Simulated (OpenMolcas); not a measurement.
# CH6GaN (SMILES [CH3][GaH][NH2]): a chain of runs

Aim: a single-point energy (HF/ANO-RCC-MB), then a single-point energy (CASSCF(2,2)/ANO-RCC-VDZP), then the energy along one coordinate (CASPT2(2,2)/ANO-RCC-VDZP), then the energy along one coordinate (SC-NEVPT2(2,2)/ANO-RCC-VDZP), then the energy along one coordinate (MC-PDFT[tPBE](2,2)/ANO-RCC-VDZP) of CH6GaN. 

The results are computed with OpenMolcas 26.06.

### Step 1. The system as given

CH6GaN has 9 atoms, charge 0, and is taken as a singlet. As SMILES, `[CH3][GaH][NH2]`. The shape is that of a PBE0-D4/def2-TZVP optimisation.

Bond lengths: C1–Ga2 1.962 Å, Ga2–N3 1.819 Å, C1–H4 1.093 Å, C1–H5 1.093 Å, C1–H6 1.091 Å, Ga2–H7 1.566 Å, N3–H8 1.006 Å, N3–H9 1.006 Å. Some angles: C1–Ga2–N3 118.1°, C1–Ga2–H7 126.4°, N3–Ga2–H7 115.5°, Ga2–C1–H4 110.4°, Ga2–C1–H5 110.5°, Ga2–C1–H6 111.7°, Ga2–N3–H8 124.0°, Ga2–N3–H9 124.3°, H4–C1–H5 107.2°, H4–C1–H6 108.5°.

### Step 2. The energy at HF/ANO-RCC-MB (DKH2) (run 1)

Input file mol.xyz:

```xyz
9

C     -0.279100     0.944700    -1.124800
Ga     0.513400    -0.531900    -0.104400
N     -0.068200    -0.807600     1.596800
H     -0.756000     0.568300    -2.033100
H      0.493400     1.652200    -1.435600
H     -1.026300     1.483500    -0.540100
H      1.617900    -1.521300    -0.608700
H      0.276500    -1.536600     2.197700
H     -0.771600    -0.251300     2.052200
```

Input file step1.input:

```
>>> EXPORT MOLCAS_PRINT=2

&GATEWAY
  COORD=mol.xyz
  BASIS=ANO-RCC-MB
  GROUP=NoSym

&SEWARD

&SCF
  PRORBITALS=0

&LOCALISATION
  OCCUPIED
  FREEZE
  PIPEK-MEZEY

&LOCALISATION
  FILEORB=$Project.LocOrb
  VIRTUAL
  PIPEK-MEZEY
```

The run is started by

```console
$ export MOLCAS_MEM=1860
$ pymolcas step1.input > step1.log
```

Output (excerpt; [...] marks lines left out):

```text
--- Start Module: gateway ---
[...]
--- Stop Module: gateway /rc=_RC_ALL_IS_WELL_ ---
[...]
      Basis functions           34
[...]
       Convergence after  10 Iterations
[...]
::    Total SCF energy                              -2037.8736402287
[...]
      Total spin, S                                     0.0000000000
[...]
      Total electronic charge=   50.000000
      Total            charge=   -0.000000
[...]
      Dipole Moment (debye):
      Origin of the operator (angstrom)=    0.3062   -0.3589    0.0128
                   X= -5.2866E-01               Y=  1.6352E-01               Z=  8.0274E-01           Total=  9.7499E-01
      Quadrupole Moment (debye*angstrom):
[...]
--- Start Module: localisation ---
[...]
--- Stop Module: localisation /rc=_RC_ALL_IS_WELL_ ---
--- Start Module: localisation ---
[...]
--- Stop Module: localisation /rc=_RC_ALL_IS_WELL_ ---
[...]
```

Wall time 9.3 s (1 thread of Intel Xeon Platinum 8259CL at 2.50GHz (Skylake/Cascade Lake), shared host); peak memory 0.39 GiB.

### Step 3. A single-point energy at CASSCF(2,2)/ANO-RCC-VDZP (DKH2, RICD fitting) (run 2)

mol.xyz is that of step 2.

Input file step2.input:

```
&gateway
 coord = mol.xyz
 basis = ANO-RCC-MB
 group = NoSym

&seward

&rasscf
 fileorb = $CurrDir/step1.LocOrb
 alter = 2
 1 23 25
 1 26 29
 spin = 1
 nactel = 2 0 0
 inactive = 24
 ras2 = 2
 orblisting = Nothing
>>> COPY $Project.RunFile RUNFIL1
>>> COPY $Project.RasOrb INPORB

&gateway
 coord = mol.xyz
 basis = ANO-RCC-VDZP
 group = NoSym
 ricd

&seward
>>> COPY $Project.RunFile RUNFIL2

&expbas

&rasscf
 fileorb = $Project.ExpOrb
 spin = 1
 nactel = 2 0 0
 inactive = 24
 ras2 = 2
 orblisting = Nothing
 orbappear = Compact
```

The run is started by

```console
$ export MOLCAS_MEM=1860
$ pymolcas step2.input > step2.log
```

Output (excerpt; [...] marks lines left out):

```text
--- Start Module: gateway ---
[...]
      Basis functions           34
[...]
      Number of active orbitals                  2
[...]
      Spin quantum number                      0.0
[...]
      Active orbitals                            2
[...]
      Number of CSFs                             3
[...]
      Number of root(s) required                 1
[...]
      Convergence after  8 iterations
[...]
      printout of CI-coefficients larger than  0.05 for root  1
      energy=   -2037.887797
      conf/sym  11     Coeff  Weight
             1  20   0.99341 0.98687
             3  02  -0.11458 0.01313
      Natural orbitals and occupation numbers for root  1
      sym 1:   1.973745   0.026255
      ************************************************************************************************************************
      *                                                    Final results                                                     *
[...]
::    RASSCF root number  1 Total energy:  -2037.88779737
[...]
      Basis functions           85
[...]
      Convergence after 12 iterations
[...]
::    RASSCF root number  1 Total energy:  -2038.05952545
[...]
      Total electronic charge=   50.000000
      Total            charge=   -0.000000
[...]
```

Wall time 20 s (1 thread of Intel Xeon Platinum 8259CL at 2.50GHz (Skylake/Cascade Lake), shared host); peak memory 0.39 GiB.

### Step 4. The energy along one coordinate at CASPT2(2,2)/ANO-RCC-VDZP (DKH2, RICD fitting, ipea shift 0.25 Eh, pt2 variant SS) (run 3)

Input file step3.inp:

```
* CH6GaN CASPT2
>>> COPY $CurrDir/step2.RasOrb $Project.RasOrb
>>> ForEach K in (1, 2, 3, 4, 5, 6, 7, 8, 9)
&GATEWAY
COORD
$CurrDir/point$K.xyz
BASIS
ANO-RCC-VDZP
GROUP
NoSym
RICD
&SEWARD
&RASSCF
FILEORB
$Project.RasOrb
SPIN
1
NACTEL
2 0 0
INACTIVE
24
RAS2
2
ORBLISTING
Nothing
ORBAPPEAR
Compact
&CASPT2
IMAGINARY
0.2
FROZEN
11
>>> EndDo
```

The run is started by

```console
$ export MOLCAS_MEM=1860
$ pymolcas step3.inp > step3.log
```

Output:

```text
--- Start Module: gateway ---

                                              &GATEWAY

                       available to each process: 1.9 GB of memory, 1 thread

++    Symmetry information:
      ---------------------

                    Character Table for C1

                             E
                    a        1  x, y, xy, Rz, z, xz, Ry, yz, Rx, I
--

++    Basis set information:
      ----------------------

      Basis set label: C.ANO-RCC...3S2P1D.

      Electronic valence basis set:
      ------------------
      Associated Effective Charge   6.000000 au
      Associated Actual Charge      6.000000 au
      Nuclear Model: Point charge

      Shell  nPrim  nBasis  Cartesian Spherical Contaminant
         s      14       3        X
         p       9       2        X
         d       4       1                 X

      Basis set label: GA.ANO-RCC...5S4P2D.

      Electronic valence basis set:
      ------------------
      Associated Effective Charge  31.000000 au
      Associated Actual Charge     31.000000 au
      Nuclear Model: Point charge

      Shell  nPrim  nBasis  Cartesian Spherical Contaminant
         s      20       5        X
         p      17       4        X
         d      11       2                 X

      Basis set label: N.ANO-RCC...3S2P1D.

      Electronic valence basis set:
      ------------------
      Associated Effective Charge   7.000000 au
      Associated Actual Charge      7.000000 au
      Nuclear Model: Point charge

      Shell  nPrim  nBasis  Cartesian Spherical Contaminant
         s      14       3        X
         p       9       2        X
         d       4       1                 X

      Basis set label: H.ANO-RCC...2S1P.

      Electronic valence basis set:
      ------------------
      Associated Effective Charge   1.000000 au
      Associated Actual Charge      1.000000 au
      Nuclear Model: Point charge

      Shell  nPrim  nBasis  Cartesian Spherical Contaminant
         s       8       2        X
         p       4       1        X
--

++    Molecular structure info:
      -------------------------

                    ************************************************
                    **** Cartesian Coordinates / bohr, angstrom ****
                    ************************************************

     Center  Label                x              y              z                     x              y              z
        1      C1              -0.319197       1.598699      -2.220636             -0.168912       0.845995      -1.175110
        2      GA2              1.178411      -1.191671      -0.292360              0.623588      -0.630605      -0.154710
        3      N3               0.079346      -1.712668       2.922443              0.041988      -0.906305       1.546490
[... 5 lines of this table left out ...]
        9      H9              -1.249888      -0.661414       3.783024             -0.661412      -0.350005       2.001890

                    ***************************************
                    *    InterNuclear Distances / bohr    *
                    ***************************************

               1 C1            2 GA2           3 N3            4 H4            5 H5            6 H6
    1 C1       0.000000
    2 GA2      3.707727        0.000000
    3 N3       6.129865        3.437199        0.000000
    4 H4       2.065013        4.833305        7.450015        0.000000
[... 4 lines of this table left out ...]
    9 H9       6.482147        4.773526        1.900684        7.873984        7.880019        5.914095

               7 H7            8 H8            9 H9
    7 H7       0.000000
    8 H8       5.708384        0.000000
    9 H9       6.912983        3.146085        0.000000

                    *******************************************
                    *    InterNuclear Distances / angstrom    *
                    *******************************************

               1 C1            2 GA2           3 N3            4 H4            5 H5            6 H6
    1 C1       0.000000
    2 GA2      1.962045        0.000000
    3 N3       3.243785        1.818887        0.000000
    4 H4       1.092758        2.557675        3.942378        0.000000
[... 4 lines of this table left out ...]
    9 H9       3.430204        2.526041        1.005798        4.166733        4.169926        3.129604

               7 H7            8 H8            9 H9
    7 H7       0.000000
    8 H8       3.020747        0.000000
    9 H9       3.658193        1.664836        0.000000

                    **************************************
                    *    Valence Bond Angles / degree    *
                    **************************************
                          Atom centers                 Phi
                      4 H4       1 C1       5 H5       107.17
                      4 H4       1 C1       6 H6       108.46
                      5 H5       1 C1       6 H6       108.47
                      8 H8       3 N3       9 H9       111.72
--

            Nuclear Potential Energy            189.92135969 au

--- Stop Module: gateway /rc=_RC_ALL_IS_WELL_ ---
--- Module gateway spent 5 seconds ---

--- Start Module: seward ---

                                              &SEWARD

                       available to each process: 1.9 GB of memory, 1 thread

[... 133 lines left out ...]
      Convergence after 10 iterations
[... 12 lines left out ...]
      conf/sym  11     Coeff  Weight
[... 14 lines left out ...]
      RASSCF energy for state  1                  -2038.05022006
[... 42 lines left out ...]
      Dipole Moment (debye):
[... 115 lines left out ...]
      Imaginary shift                            0.20
[... 50 lines left out ...]
      Total energy:           -2038.6642111779
[... 295 lines left out ...]
                                         RASSCF iterations: Energy and convergence statistics
[... 22 lines left out ...]
      energy=   -2038.059523
[... 11 lines left out ...]
++    Final optimization conditions:
[... 17 lines left out ...]
      Von Neumann Entropy (Root   1) =  0.09287
[... 102 lines left out ...]
 ###    WARNING: User changed nr of frozen orbitals.                         ###
[... 87 lines left out ...]
      Reference energy:       -2038.0595234880
[... 230 lines left out ...]
      Nuclear repulsion energy =  187.55543798
[... 90 lines left out ...]
      printout of CI-coefficients larger than  0.05 for root  1
[... 9 lines left out ...]
      *                                                    Final results                                                     *
[... 19 lines left out ...]
::    RASSCF root number  1 Total energy:  -2038.05552472
[... 91 lines left out ...]
      Spin density orbitals for root   1 are written to the SPDORB.1 file
[... 97 lines left out ...]
  FINAL CASPT2 RESULT:
[... 28 lines left out ...]
::    CASPT2 Root  1     Total energy:  -2038.66386765
[... 290 lines left out ...]
      Note: transformation to natural orbitals
[... 8 lines left out ...]
      Natural orbitals and occupation numbers for root  1
[... 20 lines left out ...]
      Final state energy(ies):
[... 93 lines left out ...]
      Natural orbitals for root   1 are written to the RASORB.1 file
[... 72 lines left out ...]
 Compute H0 matrices for state    1
[... 33 lines left out ...]
      Reference weight:           0.85608
[... 304 lines left out ...]
      Convergence after 10 iterations
[... 12 lines left out ...]
      conf/sym  11     Coeff  Weight
[... 14 lines left out ...]
      RASSCF energy for state  1                  -2038.01054513
[... 42 lines left out ...]
      Dipole Moment (debye):
[... 113 lines left out ...]
      Imaginary shift                            0.20
[... 49 lines left out ...]
      Total energy:           -2038.6136977064
[... 295 lines left out ...]
                                         RASSCF iterations: Energy and convergence statistics
[... 22 lines left out ...]
      energy=   -2037.980149
[... 11 lines left out ...]
++    Final optimization conditions:
[... 17 lines left out ...]
      Von Neumann Entropy (Root   1) =  0.45144
[... 101 lines left out ...]
 ###    WARNING: User changed nr of frozen orbitals.                         ###
[... 86 lines left out ...]
      Reference energy:       -2037.9801489217
[... 230 lines left out ...]
      Nuclear repulsion energy =  182.45876551
[... 90 lines left out ...]
      printout of CI-coefficients larger than  0.05 for root  1
[... 9 lines left out ...]
      *                                                    Final results                                                     *
[... 19 lines left out ...]
::    RASSCF root number  1 Total energy:  -2037.95618867
[... 90 lines left out ...]
      Spin density orbitals for root   1 are written to the SPDORB.1 file
[... 96 lines left out ...]
  FINAL CASPT2 RESULT:
[... 28 lines left out ...]
::    CASPT2 Root  1     Total energy:  -2038.55657919
[... 290 lines left out ...]
      Note: transformation to natural orbitals
[... 8 lines left out ...]
      Natural orbitals and occupation numbers for root  1
[... 20 lines left out ...]
      Final state energy(ies):
[... 91 lines left out ...]
      Natural orbitals for root   1 are written to the RASORB.1 file
[... 72 lines left out ...]
 Compute H0 matrices for state    1
[... 31 lines left out ...]
      Reference weight:           0.85648
[... 302 lines left out ...]
      Convergence after  9 iterations
[... 12 lines left out ...]
      conf/sym  11     Coeff  Weight
[... 14 lines left out ...]
      RASSCF energy for state  1                  -2037.93786690
[... 42 lines left out ...]
      Dipole Moment (debye):
[... 40 lines left out ...]
      NBO located      0.997 non-bonded electrons on atom GA2
      NBO located      0.998 non-bonded electrons on atom GA2
      NBO located      0.998 non-bonded electrons on atom GA2
      NBO located      0.999 non-bonded electrons on atom GA2
      NBO located      0.999 non-bonded electrons on atom GA2
      NBO located      1.000 non-bonded electrons on atom GA2
      NBO located      1.000 non-bonded electrons on atom GA2
      NBO located      1.000 non-bonded electrons on atom GA2
      NBO located      1.000 non-bonded electrons on atom GA2
      NBO located      1.000 non-bonded electrons on atom GA2
      NBO located      1.000 non-bonded electrons on atom GA2
      NBO located      0.997 non-bonded electrons on atom N3
      The remaining   12.423 electrons are to be considered as diffuse
--

--

      Average orbitals are written to the RASORB file
      Natural orbitals for root   1 are written to the RASORB.1 file
      Spin density orbitals for root   1 are written to the SPDORB.1 file

--- Stop Module: rasscf /rc=_RC_ALL_IS_WELL_ ---
--- Module rasscf spent 3 seconds ---

--- Start Module: caspt2 ---

                                              &CASPT2

                       available to each process: 1.9 GB of memory, 1 thread

 ###############################################################################
 ###    WARNING: User changed nr of frozen orbitals.                         ###
 ###############################################################################

++    Wave function specifications:
      -----------------------------

      Number of closed shell electrons          26
      Number of electrons in active shells       2
      Max number of holes in RAS1 space          0
      Max number of electrons in RAS3 space      0
      Number of inactive orbitals               13
      Number of active orbitals                  2
      Number of secondary orbitals              59
      Spin quantum number                      0.0
      State symmetry                             1
      Number of CSFs                             3
      Number of CASSCF root(s) available         1
      CASPT2 state passed to geometry opt.       1
      A file JOBMIX will be created
      This is a CASSCF or RASSCF reference function
--

++    Orbital specifications:
      -----------------------

      Symmetry species                           1
                                                 a
      Frozen orbitals                           11
      Inactive orbitals                         13
      Active orbitals                            2
      Secondary orbitals                        59
      Deleted orbitals                           0
      Number of basis functions                 85
--

++    CASPT2 specifications:
      ----------------------

      Type of calculation                        SS-CASPT2
      Fock operator                              state-specific
      IPEA shift                                 0.25
      Real shift                                 0.00
      Imaginary shift                            0.20
      The input orbitals will be transformed to quasi-canonical
--

--------------------------------------------------------------------------------
 Estimated memory requirements:
  POLY3 :                   250070
  RHS:                      594044
  SIGMA :                   572140
  PRPCTL:                        0
 Available workspace:    232486068

++ CASPT2 computation for group   1

********************************************************************************
 Multi-State initialization phase begins for group   1
--------------------------------------------------------------------------------
********************************************************************************
 Compute H0 matrices for state    1
--------------------------------------------------------------------------------
--------------------------------------------------------------------------------
 H0 matrices have been computed.

********************************************************************************
  CASPT2 EQUATION SOLUTION
--------------------------------------------------------------------------------

  Total nr of CASPT2 parameters:
   Before reduction:      419060
   After  reduction:      410049

 Variance of |WF0>:       2.8173032889

 The contributions to the second order correlation energy in atomic units.
-----------------------------------------------------------------------------------------------------------------------------
  IT.      VJTU        VJTI        ATVX        AIVX        VJAI        BVAT        BJAT        BJAI        TOTAL       RNORM
-----------------------------------------------------------------------------------------------------------------------------
   1     0.000000   -0.000020    0.000000   -0.001978   -0.010268   -0.000072   -0.018971   -0.564808   -0.596117    0.000480
   2     0.000000   -0.000020   -0.000000   -0.001990   -0.010271   -0.000072   -0.018975   -0.564814   -0.596143    0.000053
   3     0.000000   -0.000020    0.000000   -0.001990   -0.010271   -0.000072   -0.018974   -0.564813   -0.596141    0.000005
-----------------------------------------------------------------------------------------------------------------------------

  FINAL CASPT2 RESULT:

      Reference energy:       -2037.9378668991
      E2 (Non-variational):      -0.5961408757
      Shift correction:          -0.0024697654
      E2 (Variational):          -0.5986106412
      Total energy:           -2038.5364775403
      Residual norm:              0.0000005503
      Reference weight:           0.85698

      Contributions to the CASPT2 correlation energy
      Active & Virtual Only:         -0.0000723784
      One Inactive Excited:          -0.0209641803
      Two Inactive Excited:          -0.5751043170

++ Denominators, etc.
--------------------------------------------------------------------------------------------------------------
 Report on small energy denominators, large coefficients, and large energy contributions.
CASE  SYMM ACTIVE-MIX  NON-ACTIVE INDICES          DENOMINATOR     RHS VALUE       COEFFICIENT     CONTRIBUTION
VJTU     1  Mu1.0001  In1.024                       0.29164006     -0.00000000     -0.00000015      0.00000000
ATVX     1  Mu1.0001  Se1.027                       0.29708287     -0.00000009     -0.00066291      0.00000000
BJAIP    1  Se1.028 In1.024 Se1.028 In1.024         0.96936800      0.03403887     -0.03368077     -0.00114646
BJAIP    1  Se1.028 In1.024 Se1.052 In1.024         1.84784171      0.04765856     -0.02549283     -0.00121495
BJAIP    1  Se1.052 In1.024 Se1.052 In1.024         2.72631542      0.08404977     -0.03066405     -0.00257731
--

   (Skipping property calculation,
    use PROP keyword to activate)
--

  Total CASPT2 energies:
::    CASPT2 Root  1     Total energy:  -2038.53647754

  A NEW JOBIPH FILE NAMED 'JOBMIX' IS PREPARED.
********************************************************************************
--- Stop Module: caspt2 /rc=_RC_ALL_IS_WELL_ ---
--- Module caspt2 spent 1 second ---

>>> END FOREACH

.##################.
.# Happy landing! #.
.##################.

    Timing: Wall=125.33 User=113.41 System=10.64
```

Run time: 2.1 min. Hardware: 1 thread of Intel Xeon Platinum 8259CL at 2.50GHz (Skylake/Cascade Lake), shared host; peak memory 0.24 GiB.

The scan, from its lowest point:

```csv
H7–Ga2 (Å),energy (kJ/mol)
1.410,16.2
1.566,0.0
1.723,17.1
1.958,69.3
2.271,148.8
2.663,233.0
3.133,298.8
3.759,338.0
4.699,351.6
```

[end of part 1 of 3]
